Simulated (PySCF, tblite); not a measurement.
# C5H5NO: bond homolysis, EPR parameters, part 2 of 4

tblite 0.8.0 and PySCF 2.14.0. Atoms count from 0.

### Step 10. Single point (CN radical): PBE0-D3(BJ)/def2-TZVP

Geometry: GFN2-xTB.

The job: settings as JSON, then the geometry in Å.

```
{"job": {"kind": "sp", "xc": "PBE0", "basis": "def2-TZVP", "d3": "d3bj", "grid": 2}, "charge": 0, "multiplicity": 2}
C     -0.740446     1.354937     0.419708
N     -0.756885     2.414684     0.827810
```

What it wrote:

```text
coarse grid: 2152 points
cycle   1  E = -92.6015867235  dE =  2.091e-01  |g| = 2.634e-01  |ddm| = 9.345e-01
cycle   2  E = -92.3428604606  dE =  2.587e-01  |g| = 8.064e-01  |ddm| = 5.151e-01
cycle   3  E = -92.6354805699  dE = -2.926e-01  |g| = 2.753e-02  |ddm| = 3.824e-01
cycle   4  E = -92.6361648692  dE = -6.843e-04  |g| = 1.171e-02  |ddm| = 3.254e-02
cycle   5  E = -92.6364197353  dE = -2.549e-04  |g| = 8.030e-03  |ddm| = 2.083e-02
cycle   6  E = -92.6365633421  dE = -1.436e-04  |g| = 4.149e-03  |ddm| = 1.705e-02
cycle   7  E = -92.6366277045  dE = -6.436e-05  |g| = 1.266e-03  |ddm| = 1.870e-02
cycle   8  E = -92.6366303144  dE = -2.610e-06  |g| = 4.193e-04  |ddm| = 1.878e-03
final grid: 22200 points
cycle   9  E = -92.6328426137  dE = -6.808e-06  |g| = 1.906e-03  |ddm| = 7.522e-03
cycle  10  E = -92.6328371747  dE =  5.439e-06  |g| = 4.039e-03  |ddm| = 2.601e-03
cycle  11  E = -92.6328437920  dE = -6.617e-06  |g| = 7.692e-04  |ddm| = 2.055e-03
cycle  12  E = -92.6328440763  dE = -2.843e-07  |g| = 8.475e-05  |ddm| = 4.408e-04
cycle  13  E = -92.6328440925  dE = -1.620e-08  |g| = 4.754e-05  |ddm| = 1.262e-04
cycle  14  E = -92.6328441030  dE = -1.042e-08  |g| = 2.049e-05  |ddm| = 1.520e-04
cycle  15  E = -92.6328441049  dE = -1.891e-09  |g| = 1.006e-05  |ddm| = 7.696e-05
converged SCF energy = -92.6328441049
```

Wall time 1.8 s (1 thread of Intel Xeon at 2.50GHz, shared host).

### Step 11. Relaxing the molecule with GFN2-xTB

This step treats C₃H₂N radical, labelled `C=[C]C#N` (the label fixes atoms and charge, not where charge and spin sit).

The job: settings as JSON, then the geometry in Å.

```
{"job": {"kind": "relax", "xc": "GFN2-xTB", "basis": "xTB"}, "charge": 0, "multiplicity": 2}
C     -1.888500    -0.536400    -0.525200
C     -0.778500     0.050700    -0.134600
C     -0.739100     1.345200     0.425000
N     -0.748800     2.428900     0.833400
H     -2.860000    -0.033600    -0.454300
H     -1.889700    -1.532900    -0.929000
```

What it wrote:

```text
step      E/eV     max force
  0    -277.29049    2.462
  1    -277.37550    1.254
  2    -277.39651    2.388
  3    -277.41731    1.682
  4    -277.43348    0.704
  5    -277.44955    0.396
  6    -277.47164    0.743
  7    -277.49959    0.803
  8    -277.52823    0.642
  9    -277.56518    1.139
 10    -277.60290    1.271
 11    -277.65144    1.155
 12    -277.68543    0.978
 13    -277.69737    0.922
 14    -277.70693    0.797
 15    -277.71464    0.286
 16    -277.71991    0.276
 17    -277.73206    0.154
 18    -277.73412    0.078
 19    -277.73484    0.071
 20    -277.73513    0.046
 21    -277.73535    0.038
 22    -277.73551    0.032
 23    -277.73558    0.018
 24    -277.73560    0.009
```

Step by step:

```
step  energy from step 0 (eV)  largest force (eV/Å)
   0                   0.0000                2.4624
   1                  -0.0850                1.2540
   2                  -0.1060                2.3879
   3                  -0.1268                1.6823
   4                  -0.1430                0.7044
   5                  -0.1591                0.3958
   6                  -0.1812                0.7434
   7                  -0.2091                0.8029
   8                  -0.2377                0.6416
   9                  -0.2747                1.1386
  10                  -0.3124                1.2706
  11                  -0.3610                1.1551
  12                  -0.3949                0.9782
  13                  -0.4069                0.9223
  14                  -0.4164                0.7969
  15                  -0.4241                0.2859
  16                  -0.4294                0.2762
  17                  -0.4416                0.1542
  18                  -0.4436                0.0776
  19                  -0.4444                0.0708
  20                  -0.4446                0.0460
  21                  -0.4449                0.0384
  22                  -0.4450                0.0323
  23                  -0.4451                0.0178
  24                  -0.4451                0.0088
```

Close pairs (by a distance rule), those that changed most:

```
 bond  before (Å)  after (Å)  change (Å)
C1–C2       1.411      1.320      -0.090
C0–C1       1.315      1.291      -0.024
C0–H4       1.096      1.084      -0.012
C2–N3       1.158      1.169      +0.011
C0–H5       1.075      1.084      +0.009
```

The end geometry stands in the next job.

### Step 12. Harmonic vibrations with GFN2-xTB

The job: settings as JSON, then the geometry in Å.

```
{"job": {"kind": "ir", "xc": "GFN2-xTB", "basis": "xTB"}, "charge": 0, "multiplicity": 2}
C     -2.025288    -0.557096    -0.550186
C     -1.382087     0.446125    -0.053918
C     -0.725342     1.471005     0.457639
N     -0.142596     2.377610     0.909721
H     -3.099080    -0.542740    -0.696565
H     -1.530235    -1.473015    -0.851426
```

What it wrote:

```text
mode    cm-1     km/mol
  1     115.6      0.01
  2     198.0      3.12
  3     372.3     15.00
  4     515.9      3.08
  5     856.3     41.86
  6     903.4      8.48
  7     928.0      0.24
  8    1348.1     11.24
  9    1885.4     35.43
 10    2166.7     37.80
 11    2987.0      1.77
 12    3002.4      0.48
ZPE 91.390  H(298)-E 106.543  G(298)-E 23.366 kJ/mol  S 278.98 J/(mol K)
```

Which atoms move in the most intense modes:

```
cm⁻¹  km/mol                               atoms
 198     3.1  C1 37 %, N3 22 %, C2 17 %, C0 15 %
 372    15.0                    C2 71 %, N3 19 %
 516     3.1                    C2 53 %, C1 36 %
 856    41.9           H5 39 %, H4 38 %, C0 21 %
 903     8.5           H5 36 %, H4 36 %, C0 19 %
1348    11.2                    H4 44 %, H5 44 %
1885    35.4                    C1 61 %, C0 27 %
2167    37.8                    C2 61 %, N3 30 %
```

### Step 13. Geometry optimisation with GFN2-xTB

This step treats C₂H₃O radical, labelled `C[C]=O` (the label fixes atoms and charge, not where charge and spin sit).

The job: settings as JSON, then the geometry in Å.

```
{"job": {"kind": "relax", "xc": "GFN2-xTB", "basis": "xTB"}, "charge": 0, "multiplicity": 2}
C      0.552300    -0.707000    -0.212600
C      1.722200     0.061400     0.271000
O      0.597100    -1.824700    -0.655700
H      1.843000     0.994200    -0.287800
H      1.586300     0.314700     1.352000
H      2.618600    -0.553900     0.179400
```

What it wrote:

```text
step      E/eV     max force
  0    -265.97867    1.494
  1    -265.99224    2.087
  2    -266.01795    0.377
  3    -266.02413    0.334
  4    -266.03605    0.431
  5    -266.04186    0.401
  6    -266.04861    0.241
  7    -266.05114    0.188
  8    -266.05282    0.135
  9    -266.05375    0.106
 10    -266.05418    0.065
 11    -266.05438    0.046
 12    -266.05447    0.028
 13    -266.05451    0.016
 14    -266.05452    0.011
 15    -266.05453    0.005
```

The steps of the relaxation:

```
step  energy from step 0 (eV)  largest force (eV/Å)
   0                   0.0000                1.4937
   1                  -0.0136                2.0872
   2                  -0.0393                0.3770
   3                  -0.0455                0.3335
   4                  -0.0574                0.4309
   5                  -0.0632                0.4015
   6                  -0.0699                0.2407
   7                  -0.0725                0.1875
   8                  -0.0741                0.1353
   9                  -0.0751                0.1057
  10                  -0.0755                0.0645
  11                  -0.0757                0.0460
  12                  -0.0758                0.0277
  13                  -0.0758                0.0157
  14                  -0.0759                0.0108
  15                  -0.0759                0.0055
```

Distances of close pairs at the start and the end, largest changes first:

```
 bond  before (Å)  after (Å)  change (Å)
C1–H4       1.119      1.088      -0.030
C0–O2       1.203      1.190      -0.013
C1–H3       1.094      1.088      -0.006
C1–H5       1.091      1.094      +0.003
C0–C1       1.481      1.479      -0.002
```

The final coordinates are the input of the step that follows.

### Step 14. Harmonic vibrations with GFN2-xTB

The job: settings as JSON, then the geometry in Å.

```
{"job": {"kind": "ir", "xc": "GFN2-xTB", "basis": "xTB"}, "charge": 0, "multiplicity": 2}
C      0.599148    -0.729730    -0.216331
C      1.751445     0.050037     0.285098
O      0.496879    -1.824445    -0.671277
H      1.815199     0.975957    -0.283375
H      1.561550     0.311563     1.324420
H      2.695294    -0.498680     0.207848
```

What it wrote:

```text
mode    cm-1     km/mol
  1      86.0      2.33
  2     433.7      7.83
  3     927.6     15.19
  4     930.5     13.71
  5    1069.0     33.46
  6    1339.6     22.52
  7    1422.0     12.04
  8    1430.0     23.26
  9    1911.1    276.98
 10    2917.8     21.96
 11    3023.2      3.81
 12    3029.6      2.59
ZPE 110.775  H(298)-E 123.811  G(298)-E 43.632 kJ/mol  S 268.92 J/(mol K)
```

The strongest bands and the atoms that carry them (share of the mass-weighted mode):

```
cm⁻¹  km/mol                               atoms
 928    15.2           H4 41 %, C1 31 %, C0 12 %
 930    13.7           H3 44 %, C1 27 %, C0 11 %
1069    33.5           H5 36 %, C0 30 %, C1 24 %
1340    22.5  H4 31 %, H3 30 %, H5 21 %, C1 18 %
1422    12.0           H5 52 %, H4 22 %, H3 20 %
1430    23.3           H3 41 %, H4 38 %, H5 16 %
1911   277.0                    C0 60 %, O2 39 %
2918    22.0                             H5 94 %
```

### Step 15. Single point (C3H2N radical): PBE0-D3(BJ)/def2-TZVP

Geometry: GFN2-xTB.

The job: settings as JSON, then the geometry in Å.

```
{"job": {"kind": "sp", "xc": "PBE0", "basis": "def2-TZVP", "d3": "d3bj", "grid": 2}, "charge": 0, "multiplicity": 2}
C     -2.025288    -0.557096    -0.550186
C     -1.382087     0.446125    -0.053918
C     -0.725342     1.471005     0.457639
N     -0.142596     2.377610     0.909721
H     -3.099080    -0.542740    -0.696565
H     -1.530235    -1.473015    -0.851426
```

What it wrote:

```text
coarse grid: 5560 points
cycle   1  E = -169.9856603543  dE =  5.802e-01  |g| = 2.479e-01  |ddm| = 1.734e+00
cycle   2  E = -169.8694501795  dE =  1.162e-01  |g| = 5.585e-01  |ddm| = 1.786e+00
cycle   3  E = -170.0206574193  dE = -1.512e-01  |g| = 5.968e-02  |ddm| = 1.409e+00
cycle   4  E = -170.0224271145  dE = -1.770e-03  |g| = 2.865e-02  |ddm| = 7.263e-02
cycle   5  E = -170.0229838077  dE = -5.567e-04  |g| = 1.424e-02  |ddm| = 4.236e-02
cycle   6  E = -170.0231566357  dE = -1.728e-04  |g| = 7.033e-03  |ddm| = 2.293e-02
cycle   7  E = -170.0232463070  dE = -8.967e-05  |g| = 3.838e-03  |ddm| = 1.353e-02
cycle   8  E = -170.0232805741  dE = -3.427e-05  |g| = 2.333e-03  |ddm| = 7.773e-03
cycle   9  E = -170.0233028213  dE = -2.225e-05  |g| = 1.052e-03  |ddm| = 8.167e-03
cycle  10  E = -170.0233101834  dE = -7.362e-06  |g| = 3.341e-04  |ddm| = 6.391e-03
final grid: 55360 points
cycle  11  E = -170.0154293864  dE = -2.189e-05  |g| = 2.776e-03  |ddm| = 6.118e-02
cycle  12  E = -170.0154297516  dE = -3.652e-07  |g| = 2.747e-03  |ddm| = 1.193e-02
cycle  13  E = -170.0154325454  dE = -2.794e-06  |g| = 1.140e-03  |ddm| = 5.482e-03
cycle  14  E = -170.0154331558  dE = -6.104e-07  |g| = 2.705e-04  |ddm| = 1.112e-03
cycle  15  E = -170.0154332328  dE = -7.703e-08  |g| = 2.041e-04  |ddm| = 5.827e-04
cycle  16  E = -170.0154333009  dE = -6.807e-08  |g| = 1.027e-04  |ddm| = 4.181e-04
cycle  17  E = -170.0154333666  dE = -6.574e-08  |g| = 5.688e-05  |ddm| = 5.453e-04
cycle  18  E = -170.0154333760  dE = -9.359e-09  |g| = 1.980e-05  |ddm| = 2.233e-04
converged SCF energy = -170.0154333760
```

Run time: 12 s. Hardware: 1 thread of Intel Xeon at 2.50GHz, shared host; peak memory 0.51 GiB.

### Step 16. Single point (C₂H₃O radical): PBE0-D3(BJ)/def2-TZVP

Geometry: GFN2-xTB.

The job: settings as JSON, then the geometry in Å.

```
{"job": {"kind": "sp", "xc": "PBE0", "basis": "def2-TZVP", "d3": "d3bj", "grid": 2}, "charge": 0, "multiplicity": 2}
C      0.599148    -0.729730    -0.216331
C      1.751445     0.050037     0.285098
O      0.496879    -1.824445    -0.671277
H      1.815199     0.975957    -0.283375
H      1.561550     0.311563     1.324420
H      2.695294    -0.498680     0.207848
```

What it wrote:

```text
coarse grid: 5120 points
cycle   1  E = -152.9815181875  dE =  3.197e-01  |g| = 4.744e-01  |ddm| = 1.585e+00
cycle   2  E = -152.5931413213  dE =  3.884e-01  |g| = 1.114e+00  |ddm| = 1.811e+00
cycle   3  E = -153.0679883995  dE = -4.748e-01  |g| = 7.743e-02  |ddm| = 1.471e+00
cycle   4  E = -153.0704763009  dE = -2.488e-03  |g| = 3.349e-02  |ddm| = 1.543e-01
cycle   5  E = -153.0710030112  dE = -5.267e-04  |g| = 5.383e-03  |ddm| = 3.639e-02
cycle   6  E = -153.0710191180  dE = -1.611e-05  |g| = 1.950e-03  |ddm| = 5.925e-03
cycle   7  E = -153.0710216945  dE = -2.576e-06  |g| = 6.194e-04  |ddm| = 9.766e-03
final grid: 49744 points
cycle   8  E = -153.0668146268  dE = -1.440e-05  |g| = 6.283e-03  |ddm| = 2.376e-02
cycle   9  E = -153.0667649928  dE =  4.963e-05  |g| = 1.313e-02  |ddm| = 9.255e-03
cycle  10  E = -153.0668290971  dE = -6.410e-05  |g| = 1.119e-03  |ddm| = 7.540e-03
cycle  11  E = -153.0668296079  dE = -5.108e-07  |g| = 1.264e-04  |ddm| = 8.830e-04
cycle  12  E = -153.0668296200  dE = -1.208e-08  |g| = 4.968e-05  |ddm| = 1.456e-04
cycle  13  E = -153.0668296227  dE = -2.646e-09  |g| = 2.660e-05  |ddm| = 1.614e-04
converged SCF energy = -153.0668296227
```

Run time: 7 s. Hardware: 1 thread of Intel Xeon at 2.50GHz, shared host.

### Step 17. Geometry optimisation with GFN2-xTB

This step treats C₅H₄NO radical, labelled `[CH2]C(=O)C(=C)C#N` (the label fixes atoms and charge, not where charge and spin sit).

The job: settings as JSON, then the geometry in Å.

```
{"job": {"kind": "relax", "xc": "GFN2-xTB", "basis": "xTB"}, "charge": 0, "multiplicity": 2}
C     -1.888500    -0.536400    -0.525200
C     -0.778500     0.050700    -0.134600
C     -0.739100     1.345200     0.425000
N     -0.748800     2.428900     0.833400
C      0.532800    -0.704700    -0.196000
C      1.721900     0.051000     0.285300
O      0.580100    -1.811200    -0.669900
H     -2.845300    -0.020700    -0.460600
H     -1.869700    -1.538100    -0.921500
H      1.580200     0.315800     1.346000
H      2.622700    -0.556200     0.181300
```

What it wrote:

```text
step      E/eV     max force
  0    -531.96542    2.860
  1    -532.05979    4.827
  2    -532.17690    2.591
  3    -532.29220    0.952
  4    -532.32987    0.595
  5    -532.37274    0.730
  6    -532.39375    0.676
  7    -532.42024    0.444
  8    -532.43416    0.360
  9    -532.44410    0.305
 10    -532.45295    0.320
 11    -532.46206    0.296
 12    -532.46772    0.180
 13    -532.47216    0.203
 14    -532.47630    0.196
 15    -532.48195    0.246
 16    -532.48730    0.172
 17    -532.49111    0.156
 18    -532.49395    0.163
 19    -532.49682    0.141
 20    -532.49922    0.125
 21    -532.50110    0.117
 22    -532.50319    0.161
 23    -532.50629    0.203
 24    -532.50975    0.168
 25    -532.51238    0.138
 26    -532.51399    0.127
 27    -532.51512    0.126
 28    -532.51611    0.098
 29    -532.51691    0.066
 30    -532.51711    0.040
 31    -532.51724    0.029
 32    -532.51732    0.024
 33    -532.51745    0.028
 34    -532.51756    0.029
 35    -532.51769    0.033
 36    -532.51781    0.032
 37    -532.51794    0.032
 38    -532.51810    0.034
 39    -532.51826    0.032
 40    -532.51836    0.026
 41    -532.51842    0.019
 42    -532.51846    0.021
 43    -532.51849    0.018
 44    -532.51853    0.015
 45    -532.51855    0.010
 46    -532.51857    0.015
 47    -532.51860    0.020
 48    -532.51865    0.023
 49    -532.51870    0.019
 50    -532.51873    0.014
 51    -532.51875    0.012
 52    -532.51877    0.014
 53    -532.51880    0.014
 54    -532.51883    0.019
 55    -532.51887    0.018
 56    -532.51892    0.021
 57    -532.51899    0.032
 58    -532.51914    0.049
 59    -532.51940    0.066
 60    -532.51973    0.072
 61    -532.52003    0.058
 62    -532.52023    0.043
 63    -532.52039    0.036
 64    -532.52056    0.035
 65    -532.52070    0.032
 66    -532.52080    0.037
 67    -532.52084    0.039
 68    -532.52087    0.017
 69    -532.52089    0.011
 70    -532.52090    0.010
 71    -532.52091    0.011
 72    -532.52093    0.011
 73    -532.52095    0.009
```

The steps of the relaxation: (not every step is listed)

```
step  energy from step 0 (eV)  largest force (eV/Å)
   0                   0.0000                2.8598
   1                  -0.0944                4.8268
   2                  -0.2115                2.5908
   3                  -0.3268                0.9518
   4                  -0.3645                0.5947
   5                  -0.4073                0.7303
   6                  -0.4283                0.6760
   7                  -0.4548                0.4444
   8                  -0.4687                0.3600
  14                  -0.5109                0.1956
  20                  -0.5338                0.1245
  26                  -0.5486                0.1265
  32                  -0.5519                0.0242
  38                  -0.5527                0.0340
  44                  -0.5531                0.0148
  50                  -0.5533                0.0140
  56                  -0.5535                0.0209
  62                  -0.5548                0.0428
  68                  -0.5554                0.0171
  69                  -0.5555                0.0114
  70                  -0.5555                0.0104
  71                  -0.5555                0.0108
  72                  -0.5555                0.0114
  73                  -0.5555                0.0091
```

Distances of close pairs at the start and the end, largest changes first:

```
  bond  before (Å)  after (Å)  change (Å)
 C4–C5       1.489      1.418      -0.071
 C4–O6       1.205      1.232      +0.027
 C5–H9       1.102      1.075      -0.027
 C0–C1       1.315      1.338      +0.023
C5–H10       1.091      1.077      -0.015
 C0–H7       1.089      1.077      -0.012
 C2–N3       1.158      1.147      -0.012
 C1–C4       1.515      1.503      -0.011
```

The next job starts from the end point, and lists it.

(Continued in part 3 of 4.)
